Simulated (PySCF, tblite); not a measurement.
# C₈H₁₄O: Lewis adducts, NMR shifts

Wanted: Lewis adducts, NMR shifts for C₈H₁₄O (`CC(=O)CCC=C(C)C`).

Computed with tblite 0.8.0 and PySCF 2.14.0 and routines of our own; the level stands in each step. Atoms count from 0.

## 1. The starting structure

23 atoms, charge 0, multiplicity 1; geometry from: start built from the parent or by distance geometry.

## 2. Optimising the geometry with GFN2-xTB

The job: settings as JSON, then the geometry in Å.

```
{"job": {"kind": "relax", "xc": "GFN2-xTB", "basis": "xTB"}, "charge": 0, "multiplicity": 1}
C      2.248500    -0.299100    -1.321000
C      1.699700    -1.287300    -0.344400
O      1.424800    -2.447200    -0.660400
C      1.568100    -0.825800     1.094900
C      0.103900    -0.668200     1.513100
C     -0.498300     0.591900     0.917400
C     -1.351600     0.706200    -0.112600
C     -1.866400    -0.440300    -0.913100
C     -1.862200     2.041400    -0.532500
H      2.246500    -0.745000    -2.307200
H      3.240300    -0.002200    -1.044800
H      1.571600     0.575800    -1.342000
H      2.024300    -1.606500     1.761000
H      2.151400     0.078800     1.260300
H      0.031400    -0.570000     2.594800
H     -0.479900    -1.549800     1.253100
H     -0.174400     1.512300     1.438700
H     -1.660200    -0.298700    -1.982000
H     -1.446600    -1.407700    -0.637000
H     -2.954300    -0.524800    -0.791700
H     -1.598200     2.261300    -1.565300
H     -1.476300     2.867500     0.082600
H     -2.951700     2.091200    -0.431200
```

Launch:

```
OMP_NUM_THREADS=1 python redox_run.py task.json out
```

This one command runs all jobs of the session in turn.

What it wrote:

```text
step      E/eV     max force
  0    -770.15258    2.111
  1    -770.21665    2.438
  2    -770.25774    0.429
  3    -770.26547    0.250
  4    -770.27508    0.214
  5    -770.27973    0.222
  6    -770.28261    0.167
  7    -770.28472    0.102
  8    -770.28593    0.083
  9    -770.28679    0.076
 10    -770.28757    0.081
 11    -770.28835    0.065
 12    -770.28907    0.048
 13    -770.28974    0.061
 14    -770.29044    0.092
 15    -770.29120    0.097
 16    -770.29190    0.069
 17    -770.29242    0.050
 18    -770.29277    0.037
 19    -770.29302    0.039
 20    -770.29322    0.035
 21    -770.29338    0.029
 22    -770.29353    0.030
 23    -770.29369    0.037
 24    -770.29390    0.036
 25    -770.29414    0.041
 26    -770.29439    0.033
 27    -770.29464    0.040
 28    -770.29492    0.049
 29    -770.29525    0.039
 30    -770.29559    0.044
 31    -770.29589    0.038
 32    -770.29620    0.050
 33    -770.29665    0.061
 34    -770.29730    0.060
 35    -770.29808    0.062
 36    -770.29877    0.059
 37    -770.29933    0.054
 38    -770.29988    0.055
 39    -770.30051    0.057
 40    -770.30124    0.060
 41    -770.30197    0.068
 42    -770.30265    0.071
 43    -770.30327    0.065
 44    -770.30383    0.049
 45    -770.30428    0.056
 46    -770.30470    0.052
 47    -770.30519    0.063
 48    -770.30577    0.066
 49    -770.30631    0.047
 50    -770.30671    0.055
 51    -770.30701    0.046
 52    -770.30726    0.037
 53    -770.30748    0.027
 54    -770.30762    0.020
 55    -770.30770    0.020
 56    -770.30777    0.019
 57    -770.30785    0.017
 58    -770.30793    0.019
 59    -770.30803    0.024
 60    -770.30812    0.025
 61    -770.30825    0.022
 62    -770.30836    0.023
 63    -770.30846    0.027
 64    -770.30856    0.029
 65    -770.30867    0.025
 66    -770.30880    0.025
 67    -770.30891    0.021
 68    -770.30898    0.019
 69    -770.30905    0.019
 70    -770.30914    0.022
 71    -770.30926    0.026
 72    -770.30940    0.027
 73    -770.30954    0.026
 74    -770.30966    0.021
 75    -770.30976    0.023
 76    -770.30985    0.021
 77    -770.30992    0.025
 78    -770.30998    0.024
 79    -770.31005    0.018
 80    -770.31012    0.019
 81    -770.31016    0.014
 82    -770.31020    0.016
 83    -770.31024    0.015
 84    -770.31030    0.016
 85    -770.31037    0.018
 86    -770.31043    0.015
 87    -770.31048    0.014
 88    -770.31052    0.013
 89    -770.31056    0.013
 90    -770.31060    0.012
 91    -770.31063    0.013
 92    -770.31066    0.012
 93    -770.31069    0.012
 94    -770.31072    0.012
 95    -770.31074    0.009
```

Step by step: (not every step is listed)

| step | energy from step 0 (eV) | largest force (eV/Å) |
| --- | --- | --- |
| 0 | 0.0000 | 2.1105 |
| 1 | -0.0641 | 2.4380 |
| 2 | -0.1052 | 0.4290 |
| 3 | -0.1129 | 0.2500 |
| 4 | -0.1225 | 0.2137 |
| 5 | -0.1272 | 0.2217 |
| 6 | -0.1300 | 0.1670 |
| 7 | -0.1321 | 0.1019 |
| 8 | -0.1334 | 0.0832 |
| 16 | -0.1393 | 0.0686 |
| 24 | -0.1413 | 0.0365 |
| 32 | -0.1436 | 0.0496 |
| 40 | -0.1487 | 0.0596 |
| 48 | -0.1532 | 0.0660 |
| 56 | -0.1552 | 0.0192 |
| 64 | -0.1560 | 0.0288 |
| 72 | -0.1568 | 0.0266 |
| 80 | -0.1575 | 0.0187 |
| 88 | -0.1579 | 0.0133 |
| 90 | -0.1580 | 0.0123 |
| 91 | -0.1581 | 0.0132 |
| 92 | -0.1581 | 0.0123 |
| 93 | -0.1581 | 0.0122 |
| 94 | -0.1581 | 0.0116 |
| 95 | -0.1582 | 0.0094 |

Distances of close pairs at the start and the end, largest changes first:

| bond | before (Å) | after (Å) | change (Å) |
| --- | --- | --- | --- |
| C3–H12 | 1.123 | 1.091 | -0.032 |
| C1–O2 | 1.233 | 1.206 | -0.027 |
| C5–H16 | 1.106 | 1.084 | -0.022 |
| C4–C5 | 1.518 | 1.497 | -0.021 |
| C0–H11 | 1.106 | 1.088 | -0.018 |
| C0–H10 | 1.071 | 1.088 | +0.017 |
| C3–C4 | 1.531 | 1.545 | +0.014 |
| C5–C6 | 1.342 | 1.329 | -0.014 |

The final coordinates are the input of the step that follows.

## 3. Vibrational analysis with GFN2-xTB

The job: settings as JSON, then the geometry in Å.

```
{"job": {"kind": "ir", "xc": "GFN2-xTB", "basis": "xTB"}, "charge": 0, "multiplicity": 1}
C      1.999068    -0.190838    -1.259268
C      1.658083    -1.311585    -0.314924
O      1.432355    -2.437207    -0.684860
C      1.579765    -0.913641     1.142796
C      0.107000    -0.651737     1.527798
C     -0.429568     0.598789     0.902696
C     -1.253037     0.690507    -0.136107
C     -1.799749    -0.478562    -0.900504
C     -1.732905     2.024063    -0.630456
H      1.933911    -0.526654    -2.290582
H      3.009849     0.157405    -1.055579
H      1.313521     0.637483    -1.090892
H      1.950959    -1.740038     1.751435
H      2.175530    -0.021130     1.334861
H      0.058894    -0.544353     2.614529
H     -0.487505    -1.521631     1.250389
H     -0.083475     1.512495     1.371925
H     -1.824767    -0.246382    -1.963737
H     -1.207217    -1.376876    -0.761642
H     -2.822665    -0.684215    -0.583706
H     -1.401534     2.191872    -1.655275
H     -1.364082     2.835405    -0.008177
H     -2.821934     2.050801    -0.629999
```

What it wrote:

```text
mode    cm-1     km/mol
  1      33.4      1.20
  2      44.7      7.14
  3      71.3      0.23
  4      83.4      3.01
  5     131.6      1.92
  6     138.4      2.46
  7     151.2      0.64
  8     190.9      0.20
  9     311.2      0.18
 10     352.9      0.42
 11     381.4      1.11
 12     403.7      1.96
 13     464.4      1.72
 14     506.8     10.13
 15     516.7      3.45
 16     592.2      0.96
 17     791.7      6.85
 18     828.8      4.25
 19     846.2      4.00
 20     885.7      0.53
 21     961.5     14.28
 22     966.1     10.12
 23     977.2      0.11
 24     995.4      2.37
 25    1008.1     13.59
 26    1043.6      9.54
 27    1060.0     10.58
 28    1076.6     10.53
 29    1116.4     12.54
 30    1156.7      4.63
 31    1160.1     74.77
 32    1214.1     42.27
 33    1230.3     21.94
 34    1293.1     26.25
 35    1309.8      8.55
 36    1350.4      8.25
 37    1361.6     37.11
 38    1403.1      8.66
 39    1411.5      7.41
 40    1448.7      8.99
 41    1457.6      4.92
 42    1463.5      4.15
 43    1474.0      2.47
 44    1477.3      1.77
 45    1486.4      5.37
 46    1489.5      3.79
 47    1502.4      2.90
 48    1740.8     16.27
 49    1768.3    313.25
 50    2959.4     37.54
 51    2989.5     24.02
 52    2995.0      1.48
 53    2995.5     18.23
 54    2997.3     52.08
 55    3012.6     19.62
 56    3014.7     23.84
 57    3021.4      2.46
 58    3026.6     33.25
 59    3027.2     20.38
 60    3037.5     20.29
 61    3045.0     81.19
 62    3057.2     18.15
 63    3071.6     20.27
ZPE 522.654  H(298)-E 555.756  G(298)-E 426.708 kJ/mol  S 432.83 J/(mol K)
```

Hardware: 1 thread of Arm Neoverse V1, shared host.

The strongest bands and the atoms that carry them (share of the mass-weighted mode):

| cm⁻¹ | km/mol | atoms |
| --- | --- | --- |
| 1160 | 74.8 | C1 26 %, H14 25 % |
| 1214 | 42.3 | H12 43 %, C1 30 % |
| 1362 | 37.1 | H11 31 %, H10 29 %, C0 21 %, H9 19 % |
| 1768 | 313.2 | C1 61 %, O2 36 % |
| 2959 | 37.5 | H14 91 % |
| 2997 | 52.1 | H20 51 %, H19 29 % |
| 3027 | 33.2 | H17 69 %, H11 11 % |
| 3045 | 81.2 | H21 73 %, H16 19 % |

## 4. Relaxing the molecule at PBE0-D3(BJ)/ma-def2-SVP

The job, as its differences from that of step 3:

```diff
@@ -1,2 +1,2 @@
-{"job": {"kind": "ir", "xc": "GFN2-xTB", "basis": "xTB"}, "charge": 0, "multiplicity": 1}
+{"job": {"xc": "PBE0", "basis": "ma-def2-SVP", "d3": "d3bj", "grid": 1, "kind": "geom"}, "charge": 0, "multiplicity": 1}
 C      1.999068    -0.190838    -1.259268
```

What it wrote:

```text
step   0  E = -387.77531090  max force = 0.012549
step   1  E = -387.77835829  max force = 0.002208
step   2  E = -387.77857310  max force = 0.000500
step   3  E = -387.77878853  max force = 0.001073
step   4  E = -387.77886637  max force = 0.000465
step   5  E = -387.77888504  max force = 0.000120
step   6  E = -387.77887065  max force = 0.000150
step   7  E = -387.77888821  max force = 0.000116
optimisation converged
```

Wall time 3.6 min (1 thread of Arm Neoverse V1, shared host); peak memory 1.1 GiB.

Along the way:

| step | energy from step 0 (eV) | largest force component (eV/Å) |
| --- | --- | --- |
| 0 | 0.0000 | 0.6453 |
| 1 | -0.0829 | 0.1135 |
| 2 | -0.0888 | 0.0257 |
| 3 | -0.0946 | 0.0552 |
| 4 | -0.0967 | 0.0239 |
| 5 | -0.0973 | 0.0062 |
| 6 | -0.0969 | 0.0077 |
| 7 | -0.0973 | 0.0060 |

Distances of close pairs at the start and the end, largest changes first:

| bond | before (Å) | after (Å) | change (Å) |
| --- | --- | --- | --- |
| C5–C6 | 1.329 | 1.345 | +0.016 |
| C0–H11 | 1.088 | 1.103 | +0.015 |
| C5–H16 | 1.084 | 1.098 | +0.015 |
| C7–H17 | 1.089 | 1.103 | +0.014 |
| C8–H22 | 1.089 | 1.103 | +0.014 |
| C8–H20 | 1.090 | 1.104 | +0.014 |
| C0–H10 | 1.088 | 1.102 | +0.013 |
| C7–H19 | 1.090 | 1.103 | +0.013 |

The final coordinates are the input of the step that follows.

| at the end point | value |
| --- | --- |
| point group (found at 0.08 Å tolerance) | C1 |
| rotational constants (GHz, main isotopes) | 2.236, 1.010, 0.961 |
| dipole moment (D) | 2.57 |

## 5. Single point (C8H14O): wB97X-D3(BJ)/ma-def2-SVP

Geometry: PBE0-D3(BJ)/ma-def2-SVP.

The job: settings as JSON, then the geometry in Å.

```
{"job": {"kind": "sp", "xc": "wB97X", "basis": "ma-def2-SVP", "d3": "d3bj", "grid": 2}, "charge": 0, "multiplicity": 1}
C      2.350245     0.036141    -1.327509
C      1.709008    -1.022480    -0.475396
O      1.222658    -2.023929    -0.950893
C      1.651757    -0.773383     1.021968
C      0.197411    -0.672870     1.501802
C     -0.503992     0.520355     0.927966
C     -1.425779     0.540449    -0.051033
C     -1.955796    -0.679157    -0.744382
C     -2.003927     1.839068    -0.533117
H      2.367282    -0.269471    -2.381059
H      3.372450     0.250052    -0.976596
H      1.772437     0.969064    -1.216636
H      2.149397    -1.624527     1.516199
H      2.208876     0.139429     1.286942
H      0.197289    -0.607067     2.602850
H     -0.319806    -1.607574     1.241283
H     -0.193018     1.489125     1.342048
H     -1.733954    -0.632371    -1.823790
H     -1.530195    -1.616550    -0.367409
H     -3.054009    -0.728119    -0.651635
H     -1.820019     1.975030    -1.612746
H     -1.581758     2.702987    -0.000258
H     -3.099217     1.855473    -0.400098
```

What it wrote:

```text
coarse grid: 18456 points
cycle   1  E = -388.2180446407  dE =  1.330e+00  |g| = 7.923e-01  |ddm| = 6.428e+00
cycle   2  E = -388.1213968585  dE =  9.665e-02  |g| = 1.146e+00  |ddm| = 2.634e+00
cycle   3  E = -388.3615399537  dE = -2.401e-01  |g| = 5.421e-02  |ddm| = 1.830e+00
cycle   4  E = -388.3624580309  dE = -9.181e-04  |g| = 3.052e-02  |ddm| = 2.342e-01
cycle   5  E = -388.3627111685  dE = -2.531e-04  |g| = 8.576e-03  |ddm| = 7.756e-02
cycle   6  E = -388.3627339816  dE = -2.281e-05  |g| = 3.673e-03  |ddm| = 2.666e-02
cycle   7  E = -388.3627385749  dE = -4.593e-06  |g| = 1.180e-03  |ddm| = 1.028e-02
final grid: 176080 points
cycle   8  E = -388.4184867898  dE = -2.739e-05  |g| = 6.491e-03  |ddm| = 6.858e-02
cycle   9  E = -388.4184823643  dE =  4.425e-06  |g| = 8.462e-03  |ddm| = 1.839e-02
cycle  10  E = -388.4184953269  dE = -1.296e-05  |g| = 5.072e-04  |ddm| = 9.083e-03
cycle  11  E = -388.4184953875  dE = -6.065e-08  |g| = 1.995e-04  |ddm| = 1.395e-03
cycle  12  E = -388.4184953986  dE = -1.110e-08  |g| = 5.832e-05  |ddm| = 8.456e-04
cycle  13  E = -388.4184953996  dE = -9.684e-10  |g| = 1.477e-05  |ddm| = 1.438e-04
converged SCF energy = -388.4184953996
```

It took 23 s on 1 thread of Arm Neoverse V1, shared host; peak memory 1.1 GiB.

## 6. Optimising the geometry with GFN2-xTB

This step treats C8H15O−, `CC(C)=CCC[C@@H](C)[O-]`.

The job: settings as JSON, then the geometry in Å.

```
{"job": {"kind": "relax", "xc": "GFN2-xTB", "basis": "xTB"}, "charge": -1, "multiplicity": 1}
C      2.366500     0.030000    -1.332800
C      1.698300    -1.013800    -0.498400
O      1.240100    -2.031500    -0.947700
C      1.649300    -0.758800     1.001400
C      0.194200    -0.676700     1.513100
C     -0.515000     0.518600     0.919200
C     -1.425400     0.546300    -0.062000
C     -1.944300    -0.670100    -0.739400
C     -1.994900     1.832200    -0.534300
H      2.357900    -0.272100    -2.375800
H      3.365500     0.246100    -0.983500
H      1.764000     0.962400    -1.216800
H      2.138200    -1.622200     1.532800
H      2.216300     0.137500     1.278100
H      0.189800    -0.590100     2.603400
H     -0.326200    -1.605700     1.262300
H     -0.191800     1.495300     1.345000
H     -1.737500    -0.643800    -1.827300
H     -1.532300    -1.610700    -0.359000
H     -3.044700    -0.725300    -0.642800
H     -1.827600     1.987600    -1.607600
H     -1.584700     2.707900    -0.001000
H     -3.087900     1.870700    -0.378200
H      0.700100    -0.584500    -0.625100
```

What it wrote:

```text
step      E/eV     max force
  0    -785.32359   13.759
  1    -786.89256    5.425
  2    -787.36529    3.391
  3    -787.89394    1.880
  4    -787.95882    0.869
  5    -788.04041    0.934
  6    -788.11632    1.006
  7    -788.17175    0.957
  8    -788.24271    0.697
  9    -788.30136    0.788
 10    -788.35359    0.648
 11    -788.38253    0.414
 12    -788.39992    0.310
 13    -788.41443    0.375
 14    -788.43045    0.424
 15    -788.44539    0.322
 16    -788.46074    0.225
 17    -788.47531    0.307
 18    -788.48904    0.308
 19    -788.50016    0.313
 20    -788.50706    0.211
 21    -788.51158    0.174
 22    -788.51599    0.249
 23    -788.52043    0.212
 24    -788.52414    0.147
 25    -788.52712    0.130
 26    -788.52966    0.165
 27    -788.53189    0.152
 28    -788.53367    0.086
 29    -788.53515    0.091
 30    -788.53695    0.157
 31    -788.53965    0.234
 32    -788.54305    0.190
 33    -788.54639    0.133
 34    -788.54921    0.112
 35    -788.55179    0.160
 36    -788.55459    0.216
 37    -788.55764    0.114
 38    -788.56019    0.095
 39    -788.56234    0.149
 40    -788.56462    0.187
 41    -788.56683    0.149
 42    -788.56863    0.081
 43    -788.57009    0.098
 44    -788.57146    0.118
 45    -788.57278    0.113
 46    -788.57387    0.066
 47    -788.57468    0.058
 48    -788.57535    0.064
 49    -788.57595    0.065
 50    -788.57642    0.041
 51    -788.57679    0.038
 52    -788.57713    0.049
 53    -788.57749    0.058
 54    -788.57786    0.040
 55    -788.57821    0.036
 56    -788.57853    0.043
 57    -788.57884    0.049
 58    -788.57913    0.038
 59    -788.57941    0.033
 60    -788.57969    0.048
 61    -788.57999    0.062
 62    -788.58030    0.053
 63    -788.58062    0.034
 64    -788.58096    0.037
 65    -788.58138    0.072
 66    -788.58191    0.093
 67    -788.58249    0.076
 68    -788.58305    0.040
 69    -788.58358    0.050
 70    -788.58419    0.087
 71    -788.58497    0.104
 72    -788.58591    0.087
 73    -788.58683    0.056
 74    -788.58768    0.055
 75    -788.58851    0.077
 76    -788.58938    0.082
 77    -788.59024    0.065
 78    -788.59093    0.057
 79    -788.59118    0.084
 80    -788.59185    0.064
 81    -788.59226    0.044
 82    -788.59284    0.035
 83    -788.59315    0.039
 84    -788.59343    0.043
 85    -788.59377    0.051
 86    -788.59424    0.055
 87    -788.59487    0.075
 88    -788.59561    0.070
 89    -788.59639    0.075
 90    -788.59719    0.068
 91    -788.59827    0.115
 92    -788.59978    0.143
 93    -788.60266    0.138
 94    -788.60547    0.179
 95    -788.60732    0.165
 96    -788.61136    0.128
 97    -788.61557    0.101
 98    -788.61973    0.174
 99    -788.62257    0.193
100    -788.62697    0.154
101    -788.63218    0.301
102    -788.63685    0.171
103    -788.64066    0.134
104    -788.64408    0.171
105    -788.64769    0.223
106    -788.65503    0.197
107    -788.65896    0.153
108    -788.66556    0.143
109    -788.66771    0.352
110    -788.67240    0.223
111    -788.67800    0.179
112    -788.68488    0.226
113    -788.69113    0.243
114    -788.69974    0.277
115    -788.71068    0.236
116    -788.69940    0.825
117    -788.72381    0.431
118    -788.73104    0.154
119    -788.74816    0.343
120    -788.76282    0.516
121    -788.78099    0.457
122    -788.78621    0.455
123    -788.79958    0.285
124    -788.80675    0.179
125    -788.81583    0.180
126    -788.82175    0.166
127    -788.82817    0.166
128    -788.83484    0.174
129    -788.83949    0.135
130    -788.84343    0.163
131    -788.84718    0.146
132    -788.85033    0.156
133    -788.85280    0.115
134    -788.85499    0.101
135    -788.85702    0.075
136    -788.85843    0.079
137    -788.85943    0.110
138    -788.86043    0.105
139    -788.86151    0.087
140    -788.86250    0.070
141    -788.86340    0.072
142    -788.86430    0.074
143    -788.86520    0.083
144    -788.86595    0.068
145    -788.86648    0.061
146    -788.86684    0.044
147    -788.86718    0.040
148    -788.86757    0.037
149    -788.86798    0.041
150    -788.86840    0.044
151    -788.86886    0.050
152    -788.86930    0.055
153    -788.86975    0.049
154    -788.87032    0.046
155    -788.87106    0.057
156    -788.87187    0.059
157    -788.87258    0.060
158    -788.87318    0.052
159    -788.87370    0.047
160    -788.87412    0.047
161    -788.87446    0.041
162    -788.87473    0.036
163    -788.87496    0.026
164    -788.87519    0.030
165    -788.87540    0.034
166    -788.87566    0.036
167    -788.87598    0.032
168    -788.87632    0.032
169    -788.87658    0.032
170    -788.87677    0.030
171    -788.87692    0.028
172    -788.87705    0.023
173    -788.87715    0.023
174    -788.87722    0.017
175    -788.87729    0.017
176    -788.87736    0.016
177    -788.87744    0.020
178    -788.87752    0.022
179    -788.87762    0.021
180    -788.87775    0.023
181    -788.87792    0.029
182    -788.87811    0.031
183    -788.87830    0.033
184    -788.87850    0.025
185    -788.87870    0.028
186    -788.87886    0.021
187    -788.87895    0.016
188    -788.87898    0.013
189    -788.87901    0.012
190    -788.87905    0.011
191    -788.87909    0.012
192    -788.87913    0.011
193    -788.87916    0.013
194    -788.87919    0.012
195    -788.87922    0.010
196    -788.87923    0.008
```

Along the way: (not every step is listed)

| step | energy from step 0 (eV) | largest force (eV/Å) |
| --- | --- | --- |
| 0 | 0.0000 | 13.7591 |
| 1 | -1.5690 | 5.4252 |
| 2 | -2.0417 | 3.3908 |
| 3 | -2.5704 | 1.8804 |
| 4 | -2.6352 | 0.8685 |
| 5 | -2.7168 | 0.9339 |
| 6 | -2.7927 | 1.0062 |
| 7 | -2.8482 | 0.9569 |
| 8 | -2.9191 | 0.6974 |
| 26 | -3.2061 | 0.1651 |
| 44 | -3.2479 | 0.1176 |
| 62 | -3.2567 | 0.0530 |
| 80 | -3.2683 | 0.0642 |
| 98 | -3.2961 | 0.1741 |
| 116 | -3.3758 | 0.8255 |
| 134 | -3.5314 | 0.1007 |
| 152 | -3.5457 | 0.0553 |
| 170 | -3.5532 | 0.0297 |
| 188 | -3.5554 | 0.0130 |
| 191 | -3.5555 | 0.0122 |
| 192 | -3.5555 | 0.0110 |
| 193 | -3.5556 | 0.0127 |
| 194 | -3.5556 | 0.0124 |
| 195 | -3.5556 | 0.0103 |
| 196 | -3.5556 | 0.0077 |

Distances of close pairs at the start and the end, largest changes first:

| bond | before (Å) | after (Å) | change (Å) |
| --- | --- | --- | --- |
| C1–O2 | 1.203 | 1.318 | +0.114 |
| C0–C1 | 1.494 | 1.568 | +0.074 |
| C1–C3 | 1.522 | 1.580 | +0.057 |
| C1–H23 | 1.094 | 1.143 | +0.049 |
| C3–H12 | 1.126 | 1.095 | -0.031 |
| C5–H16 | 1.113 | 1.087 | -0.026 |
| C0–H11 | 1.116 | 1.093 | -0.024 |
| C7–H18 | 1.095 | 1.118 | +0.023 |

The next job starts from the end point, and lists it.

[end of part 1 of 4]
